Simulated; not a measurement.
# Nb2CrB2: the cost of one run

Computed with an electronic-structure code (DFT PBE, scalar-relativistic, plane waves, PAW, unless a step's input says otherwise).

1 further run of the same task is left out (it didn't finish).

**1. The structure to begin with**

It takes space group P6/mmm (No. 191, hexagonal). The conventional cell has a = 3.755 Å, b = 3.755 Å, c = 5.713 Å, α = 90.00°, β = 90.00°, γ = 120.00°. Around Nb (site symmetry -6m2) lie 3 Nb at 2.17 Å and 3 Cr at 2.17 Å. Cr (site symmetry 6/mmm) is surrounded by 2 B at 1.94 Å and 6 Nb at 2.17 Å. B (site symmetry 6mm) is surrounded by 1 B at 1.83 Å and 1 Cr at 1.94 Å.

Coordinates:

```
Nb Cr B
1.0
     3.75524    0.00000    0.00000
    -1.87762    3.25213    0.00000
     0.00000    0.00000    5.71348
Nb Cr B
2 1 2
Direct
  0.33333 0.66667 0.00000
  0.66667 0.33333 0.00000
  0.00000 0.00000 0.00000
  0.00000 0.00000 0.65992
  0.00000 0.00000 0.34008
```

The cell is invented: random cell by space group and Wyckoff sites (P6/mmm, No. 191). Lengths come from tabulated atomic sizes and are only a guess.

**2. The guess as it stands, on a coarse mesh**

input.yaml reads:

```yaml
crystal:
  lattice:
    - [3.75523572, 0.0, 0.0]
    - [-1.87761786, 3.25212953, 0.0]
    - [0.0, 0.0, 5.71348278]
  atoms:
    - { symbol: Nb, position: [0.33333333, 0.66666667, 0.0] }
    - { symbol: Nb, position: [0.66666667, 0.33333333, 0.0] }
    - { symbol: Cr, position: [0.0, 0.0, 0.0], spin: 3.0 }
    - { symbol: B, position: [0.0, 0.0, 0.65992205] }
    - { symbol: B, position: [0.0, 0.0, 0.34007795] }
basis:
  ecutwfc: 420
kpoints:
  mp_grid: { grid: [6, 6, 4] }
hamiltonian:
  xc: pbe
scf:
  occupations: { method: gaussian, width: 0.1 }
  lower_state_search: "off"
output:
  forces: true
  stress: true
  eigenvalues: true
  populations: true
magnetization:
  spin_polarized: true
```

Started as:

```bash
$ dft run input.yaml --threads 1 --pin off --max-ram 2560MiB --backend cpu --events-out ev --progress --plain --runs-dir out
```

What time and memory should one allow on 1 thread of AMD EPYC (Zen 3), shared host?

About 16 s, with a peak of 0.42 GiB.
